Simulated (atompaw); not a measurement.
**A PAW (atompaw) potential for Se, from input to tests**

Task: generate the file, and judge it by its logarithmic derivatives, its ghosts and its cutoff.

The numbers are computed with atompaw 4.2.0.5 (PBE, scalar-relativistic, spin-unpolarised reference atom).

## 1. The atom and the settings

Typed settings, in words:

```
element                 : selenium (Se, Z = 34)
type                    : PAW
frozen core             : [Ar]
valence charge          : 16
reference configuration : 3d10 4s2 4p4
partial waves           : 4s (bound): rc 1.75 bohr; 4s channel at -0.3 Ry: rc 1.90 bohr; 4p (bound): rc 1.90 bohr; 4p channel at 1.1 Ry: rc 1.90 bohr; 3d (bound): rc 1.05 bohr; 3d channel at 0.9 Ry: rc 1.05 bohr
local potential         : troulliermartins scheme with l = 3 at 0 Ry, radius 1.65 bohr
core correction         : smooth core density matched at 1.45 bohr
augmentation charge     : gaussian compensation charge, radius 1.40 bohr; PAW radius 1.90 bohr; waves and projectors: custom rrkj gramschmidtortho
```

An earlier all-electron run gives the scale for the radii.

All-electron outer shells of the reference configuration (PBE, scalar-relativistic, ld1.x):

```json
{"shell": "3s", "level (eV)": "-213.51", "outermost node (bohr)": "0.24", "outermost maximum (bohr)": "0.50"}
{"shell": "3p", "level (eV)": "-152.98", "outermost node (bohr)": "0.21", "outermost maximum (bohr)": "0.50"}
{"shell": "3d", "level (eV)": "-53.12", "outermost node (bohr)": "–", "outermost maximum (bohr)": "0.45"}
{"shell": "4s", "level (eV)": "-17.29", "outermost node (bohr)": "0.70", "outermost maximum (bohr)": "1.51"}
{"shell": "4p", "level (eV)": "-6.51", "outermost node (bohr)": "0.74", "outermost maximum (bohr)": "1.82"}
```

## 2. The generation run

The input, Se.input:

```
Se 34
GGA-PBE scalarrelativistic loggrid 1500 logderivrange -6 5 276
4 4 3 0 0 0
4 1 4
0 0 0
c
c
c
v
c
c
v
v
2
1.90 1.40 1.65 1.45
y
-0.3
n
y
1.1
n
y
0.9
n
custom rrkj gramschmidtortho gaussian
3 0 troulliermartins
1.75
1.90
1.90
1.90
1.05
1.05
PWSCFOUT
UPFDX 0.0125d0 UPFXMIN -7.d0 UPFZMESH 34.d0
END
```

Started as:

```console
$ atompaw < Se.input > Se.log
```

What the program wrote to the file Se (summary file):

```text
 Completed calculations for Se (AE)

 Exchange-correlation type: GGA, Perdew-Burke-Ernzerhof

 Radial integration grid is logarithmic 
 r0 =   2.4881001E-04 h =   8.4595402E-03   n =      1500 rmax =   8.0000000E+01

 Scalar relativistic calculation

 AEatom converged in  43 iterations
   nz     =  34.00
   delta  =       3.205050692312E-16

 All Electron Orbital energies:         
  n  l      occupancy      energy
  1  0      2.0000000E+00 -9.1911085E+02
  2  0      2.0000000E+00 -1.1812693E+02
  3  0      2.0000000E+00 -1.5692922E+01
  4  0      2.0000000E+00 -1.2706009E+00
  2  1      6.0000000E+00 -1.0389866E+02
  3  1      6.0000000E+00 -1.1243822E+01
  4  1      4.0000000E+00 -4.7858400E-01
  3  2      1.0000000E+01 -3.9046079E+00

 Total energy
   Total                    :    -4859.92702263405772

 ---
 Completed calculations for Se (SC)

 Exchange-correlation type: GGA, Perdew-Burke-Ernzerhof

 Radial integration grid is logarithmic 
 r0 =   2.4881001E-04 h =   8.4595402E-03   n =      1500 rmax =   8.0000000E+01

 Scalar relativistic calculation

 SCatom converged in   2 iterations
   nz     =  34.00
   delta  =       6.858168891441E-17

 Valence Electron Orbital energies:         
  n  l      occupancy      energy
   4  0      2.0000000E+00 -1.2706009E+00
   4  1      4.0000000E+00 -4.7858400E-01
   3  2      1.0000000E+01 -3.9046079E+00

 Total energy
   Total                    :    -4859.92702263303090
   Valence                  :     -401.55360529410132

 PAW parameters: 
       lmax =            2
         rc =    1.9017645448821698     
        irc =         1058
   rc_shape =    1.4024099349523185     
    rc_vloc =    1.6609845969866364     
    rc_core =    1.4506854988493854     
   Vloc: Norm-conserving Troullier-Martins with l= 3;e=   0.0000E+00
   Projector type: RRKJ pseudization + Gram-Schmidt ortho.
   Gaussian compensation charge shape with gausstol =   1.0000E-04

 Number of basis functions     6
 No.   n  nodes  l      Energy         Cp coeff         Occ
  1    4    3    0   -0.1270601E+01  0.1000000E+01  0.2000000E+01
  2  999    4    0   -0.3000000E+00 -0.9230151E-03  0.0000000E+00
  3    4    2    1   -0.4785840E+00  0.1000000E+01  0.4000000E+01
  4  999    3    1    0.1100000E+01  0.9796271E-02  0.0000000E+00
  5    3    0    2   -0.3904608E+01  0.1000000E+01  0.1000000E+02
  6  999    1    2    0.9000000E+00  0.4811808E+00  0.0000000E+00

 Eigenvalues of overlap operator (in the basis of projectors):
    1        8.31757840E-02
    2        2.35419235E-01
    3        1.24974786E+00
    4        3.64697649E+00
    5        4.33292783E+00
    6        1.67338877E+01

 Orbital leakage outside PAW augmentation regions
   orb  is_core?  %out_of_sphere
   1 0    T           0.00
   2 0    T           0.00
   3 0    T           0.01
   4 0    F          38.12
   2 1    T           0.00
   3 1    T           0.02
   4 1    F          61.44
   3 2    F           0.38

 Summary of PAW energies
   Total valence energy     :   -401.59838859283269
   Smooth energy            :    167.87089836819661
   One center               :   -569.46928696102930
   Smooth kinetic           :     90.58941236228038
   Vloc energy              :      7.02826557474235
   Smooth exch-corr         :    -14.56621284746643
   One-center xc            :   -161.03642424063631
```

Run time: 7.2 s. Hardware: 1 thread of Intel Xeon Platinum 8488C, shared host.

All-electron and pseudo partial waves u(r) = r·R(r), from the program's wave files:

```
r (bohr)   3d AE   3d PS    4s AE   4s PS
   0.073  0.1095  0.0042   0.0930  0.0730
   0.146  0.4385  0.0320   0.2425  0.1453
   0.219  0.7901  0.1001   0.0465  0.2164
   0.292  1.0501  0.2133  -0.2035  0.2857
   0.365  1.1979  0.3630  -0.3618  0.3525
   0.438  1.2498  0.5293  -0.4026  0.4165
   0.512  1.2331  0.6885  -0.3482  0.4779
   0.585  1.1735  0.8115  -0.2342  0.5347
   0.658  1.0902  0.8834  -0.0897  0.5872
   0.731  0.9959  0.8991   0.0641  0.6354
   0.804  0.8989  0.8652   0.2135  0.6788
   0.877  0.8041  0.7973   0.3502  0.7174
   0.950  0.7145  0.7143   0.4700  0.7510
   1.023  0.6315  0.6316   0.5712  0.7795
   1.096  0.5561  0.5561   0.6536  0.8029
   1.169  0.4881  0.4881   0.7185  0.8213
   1.242  0.4275  0.4275   0.7672  0.8348
   1.315  0.3737  0.3737   0.8016  0.8434
   1.388  0.3262  0.3262   0.8234  0.8472
   1.462  0.2839  0.2839   0.8344  0.8463
   1.535  0.2472  0.2472   0.8359  0.8409
   1.608  0.2151  0.2151   0.8296  0.8311
   1.681  0.1870  0.1870   0.8168  0.8171
   1.754  0.1624  0.1624   0.7989  0.7989
   1.827  0.1410  0.1410   0.7769  0.7769
   1.900  0.1223  0.1223   0.7516  0.7516
```

## 3. Logarithmic derivatives

Taken from the files of the generation run. The phase is arctan(r·u′/u) with u = r·R, unwrapped, with energies in Ry. A pole is an energy at which the radial function vanishes at the test radius. The pseudo phase is shifted by a multiple of π to meet the all-electron one at the reference energy. Levels narrower than the energy grid can be missing from the poles. The last column is the largest difference on the grid between −1 and +1 Ry.

```tsv
channel	radius (bohr)	reference (Ry)	poles AE	poles PS	window around the reference with phases within 0.05 rad (Ry)	largest difference near zero (rad)
s	1.90	-1.27	1.39	1.39	the whole range	0.000
p	1.90	-0.48	3.09	3.08	the whole range	0.000
d	1.90	-3.90	-3.84	-3.84	the whole range	0.000
```

Phases (rad) along the scan:

```
E (Ry)    s AE    s PS    d AE    d PS
 -6.00   1.298   1.299   1.349   1.349
 -5.52   1.278   1.279   1.337   1.337
 -5.04   1.253   1.253   1.320   1.320
 -4.56   1.220   1.220   1.289   1.289
 -4.08   1.176   1.176   1.102   1.102
 -3.60   1.112   1.113  -1.753  -1.753
 -3.12   1.014   1.014  -1.815  -1.815
 -2.64   0.842   0.842  -1.847  -1.847
 -2.16   0.498   0.498  -1.876  -1.876
 -1.68  -0.163  -0.163  -1.909  -1.909
 -1.20  -0.821  -0.821  -1.950  -1.950
 -0.72  -1.164  -1.164  -2.003  -2.003
 -0.24  -1.337  -1.337  -2.077  -2.077
  0.24  -1.438  -1.438  -2.189  -2.189
  0.72  -1.506  -1.505  -2.372  -2.372
  1.20  -1.555  -1.555  -2.696  -2.696
  1.68  -1.594  -1.594  -3.228  -3.228
  2.16  -1.627  -1.627  -3.786  -3.785
  2.64  -1.658  -1.657  -4.142  -4.142
  3.12  -1.687  -1.685  -4.343  -4.343
  3.60  -1.716  -1.714  -4.464  -4.464
  4.08  -1.748  -1.745  -4.545  -4.545
  4.56  -1.784  -1.778  -4.603  -4.603
```

## 4. Plane-wave convergence, by spherical Bessel functions

A separate test, outside the generator: the pseudo-atom's Hamiltonian at the reference potential is diagonalised in spherical Bessel functions j_l(qr) that vanish at 20 bohr, with q² up to the cutoff.

All-electron valence levels (Ry): 4s -1.2706, 4p -0.4786, 3d -3.9046. The lowest levels of each channel (Ry) by cutoff; the last column sums, over occupied levels, occupation times the distance from the level at 400 Ry. A positive value at high cutoff is not a bound level.

```
cutoff (Ry)     s #1     s #2     p #1     d #1    f #1  Σ f·Δε (mRy)
          8  -1.2701  -0.0345  -0.4651   0.0616  0.1155       39717.4
         15  -2.0728  -1.2684  -0.4779  -0.3248  0.1155       35805.5
         25  -7.2731  -1.2706  -0.4786  -1.9317  0.1155       19729.3
         40  -8.7634  -1.2706  -0.4786  -3.3879  0.1155        5167.6
         55  -8.7726  -1.2707  -0.4786  -3.7702  0.1155        1343.9
         70  -8.7736  -1.2707  -0.4786  -3.8708  0.1155         337.9
        100  -8.7795  -1.2707  -0.4786  -3.9026  0.1155          20.2
        140  -8.7861  -1.2707  -0.4786  -3.9039  0.1155           7.7
        200  -8.7903  -1.2707  -0.4786  -3.9045  0.1155           1.5
        230  -8.7907  -1.2707  -0.4786  -3.9046  0.1155           0.7
        300  -8.7925  -1.2707  -0.4786  -3.9046  0.1155           0.2
        400  -8.7932  -1.2707  -0.4786  -3.9046  0.1155           0.0
```

The sum stays within 10 mRy from 140 Ry and within 1 mRy from 230 Ry. The sum leaves out empty levels, which can need more. Ghost test: ghost state, bound below the all-electron valence or empty levels of the same l: s at -119.6 eV.

## 5. Results

```
                                                quantity                     value
               cutoffs for 10 and 1 mRy, occupied levels         140 Ry and 230 Ry
                                            bound ghosts           s at -119.64 eV
largest phase difference near zero energy, channels read                 0.000 rad
         lowest eigenvalue of the overlap (Bessel basis)                 0.179 (d)
        share of valence orbitals outside the PAW sphere  4s 38 %, 4p 61 %, 3d 0 %
                                                UPF file                   written
```

**Reading.** It has a bound ghost (s), a state that the atom doesn't have, and that rules the file out. The potential is very hard: the looser tolerance needs 140 Ry. The slowest occupied level is 3d: taken alone it needs 140 Ry to come within 1 mRy, against 18 Ry for 4s. Near zero energy the phases of the channels with partial waves agree within 0.001 rad.
